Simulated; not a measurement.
A first try at a single point in a Gaussian basis of C2H5FOSi, SMILES FCC1O[SiH2]1, using the Python package of the program (0.2.0).

Run as a notebook:

In [1]:
```python
from pathlib import Path
import json

import dft

CUTOFF = "cc-pVDZ"
METHOD = "mp2"
```

In [2]:
```python
geometry_ang = [
    ("F", (-0.6288, 1.6463, 1.1066)),
    ("C", (-0.057, 0.4869, 1.2376)),
    ("C", (-0.5216, -0.3864, 0.1197)),
    ("O", (0.5297, -1.3441, -0.3139)),
    ("Si", (0.2939, -0.2236, -1.525)),
    ("H", (-0.3555, 0.0878, 2.2023)),
    ("H", (1.0534, 0.6724, 1.2713)),
    ("H", (-1.4977, -0.6278, 0.1649)),
    ("H", (-0.3252, -0.8533, -2.6428)),
    ("H", (1.5919, 0.4907, -1.6178)),
]
mol = dft.Crystal.molecule()
for symbol, xyz in geometry_ang:
    mol = mol.atom(symbol, xyz)
```

In [3]:
```python
calc = mol.calculation()
calc = calc.basis(CUTOFF)
calc = calc.correlation(METHOD)
calc = calc.orbitals()
print(calc.to_yaml())
outcome = calc.run(threads=1, runs_dir="out")
report = outcome.report
```
```text
Traceback (most recent call last):
  File "<cell 3>", line 2, in <module>
    calc = calc.basis(CUTOFF)
  ...
dft.errors.InputError: .basis: cutoff (an energy: a number in eV, or e.g. 30 * az.Ry) is a number, got 'cc-pVDZ'
```

What is wrong, and how is it mended?

The fault: the basis name must go under gaussian=. The change:

```diff
--- before
+++ after
@@
 
-CUTOFF = "cc-pVDZ"
+BASIS = "cc-pVDZ"
 METHOD = "mp2"
@@
 calc = mol.calculation()
-calc = calc.basis(CUTOFF)
+calc = calc.basis(gaussian=BASIS)
 calc = calc.correlation(METHOD)
```

The cells in order, each with its output:

**Cell 1**
```python
from pathlib import Path
import json

import dft

BASIS = "cc-pVDZ"
METHOD = "mp2"
```

**Cell 2**
```python
geometry_ang = [
    ("F", (-0.6288, 1.6463, 1.1066)),
    ("C", (-0.057, 0.4869, 1.2376)),
    ("C", (-0.5216, -0.3864, 0.1197)),
    ("O", (0.5297, -1.3441, -0.3139)),
    ("Si", (0.2939, -0.2236, -1.525)),
    ("H", (-0.3555, 0.0878, 2.2023)),
    ("H", (1.0534, 0.6724, 1.2713)),
    ("H", (-1.4977, -0.6278, 0.1649)),
    ("H", (-0.3252, -0.8533, -2.6428)),
    ("H", (1.5919, 0.4907, -1.6178)),
]
mol = dft.Crystal.molecule()
for symbol, xyz in geometry_ang:
    mol = mol.atom(symbol, xyz)
```

**Cell 3**
```python
calc = mol.calculation()
calc = calc.basis(gaussian=BASIS)
calc = calc.correlation(METHOD)
calc = calc.orbitals()
print(calc.to_yaml())
outcome = calc.run(threads=1, runs_dir="out")
report = outcome.report
```
Output:
```text
crystal:
  periodic: [false, false, false]
  atoms:
    - { symbol: F, position_ang: [-0.6288, 1.6463, 1.1066] }
    - { symbol: C, position_ang: [-0.057, 0.4869, 1.2376] }
    - { symbol: C, position_ang: [-0.5216, -0.3864, 0.1197] }
    - { symbol: O, position_ang: [0.5297, -1.3441, -0.3139] }
    - { symbol: Si, position_ang: [0.2939, -0.2236, -1.525] }
    - { symbol: H, position_ang: [-0.3555, 0.0878, 2.2023] }
    - { symbol: H, position_ang: [1.0534, 0.6724, 1.2713] }
    - { symbol: H, position_ang: [-1.4977, -0.6278, 0.1649] }
    - { symbol: H, position_ang: [-0.3252, -0.8533, -2.6428] }
    - { symbol: H, position_ang: [1.5919, 0.4907, -1.6178] }
basis:
  gaussian:
    orbitals: cc-pVDZ
correlation:
  method: mp2
output:
  orbitals: {}
```

**Cell 4**
```python
sorted(key for key in report if key.endswith("_ev"))
```
Output:
```text
['free_energy_ev', 'reference_energy_ev']
```

**Cell 5**
```python
report["converged"], report["free_energy_ev"]
```
Output:
```text
(True, -14763.67245727385)
```

**Cell 6**
```python
report["mean_field"]["state"]["spin_squared"]
```
Output:
```text
6.750155989720952e-14
```

**Cell 7**
```python
print(f"E = {report['free_energy_ev']:.6f} eV = {report['free_energy_ev'] / 27.211386246:.7f} Ha")
print("converged:", report["converged"], " doubts:", report["published_state_doubts"] or "none")

print("correlation energy", round(report["free_energy_ev"] - report["reference_energy_ev"], 5), "eV")
cluster = report["correlation"].get("coupled_cluster")
if cluster:
    print("cycles", cluster["cycles"], " T1 diagnostic", round(cluster["t1_diagnostic"], 4), " largest double", round(cluster["largest_double"], 4))
```
Output:
```text
E = -14763.672457 eV = -542.5549556 Ha
converged: True  doubts: none
correlation energy -20.08895 eV
```

**Cell 8**
```python
lines = Path(report["orbitals_path"]).read_text().splitlines()
field_of = lambda key: [line.split("=")[1].strip() for line in lines if line.startswith(key)]
orbitals = [(27.211386 * float(e), s, float(n)) for e, s, n in zip(field_of("Ene="), field_of("Spin="), field_of("Occup="))]
homo = max(e for e, _, n in orbitals if n > 0.5)
lumo = min(e for e, _, n in orbitals if n < 0.5)
print(f"HOMO {homo:.3f} eV, LUMO {lumo:.3f} eV, gap {lumo - homo:.3f} eV")
with open("c2h5fosi.json", "w") as handle:
    json.dump({k: report[k] for k in ("free_energy_ev", "reference_energy_ev", "n_occupied", "n_virtual")}, handle, indent=1)
```
Output:
```text
HOMO -10.206 eV, LUMO 2.591 eV, gap 12.797 eV
```

`c2h5fosi.json`, as written:
```json
{
 "free_energy_ev": -14763.67245727385,
 "reference_energy_ev": -14743.583507784933,
 "n_occupied": [
  15,
  15
 ],
 "n_virtual": [
  75,
  75
 ]
}
```

What to keep in mind:
- Total energies depend on the basis set; only differences at equal settings carry meaning.
- The geometry is a force-field or estimated start, not a minimum of this method, and the basis set is short of its limit.
- Levels such as HOMO and LUMO are orbital energies: in Hartree-Fock the gap is too wide and the LUMO hangs on the basis.
- Inner cores stay frozen, so this is valence correlation.
- S² is that of the Hartree-Fock reference.
- The whole script took 1.9 s on 1 thread of Arm Neoverse V1 (shared host), peak memory 0.22 GiB.
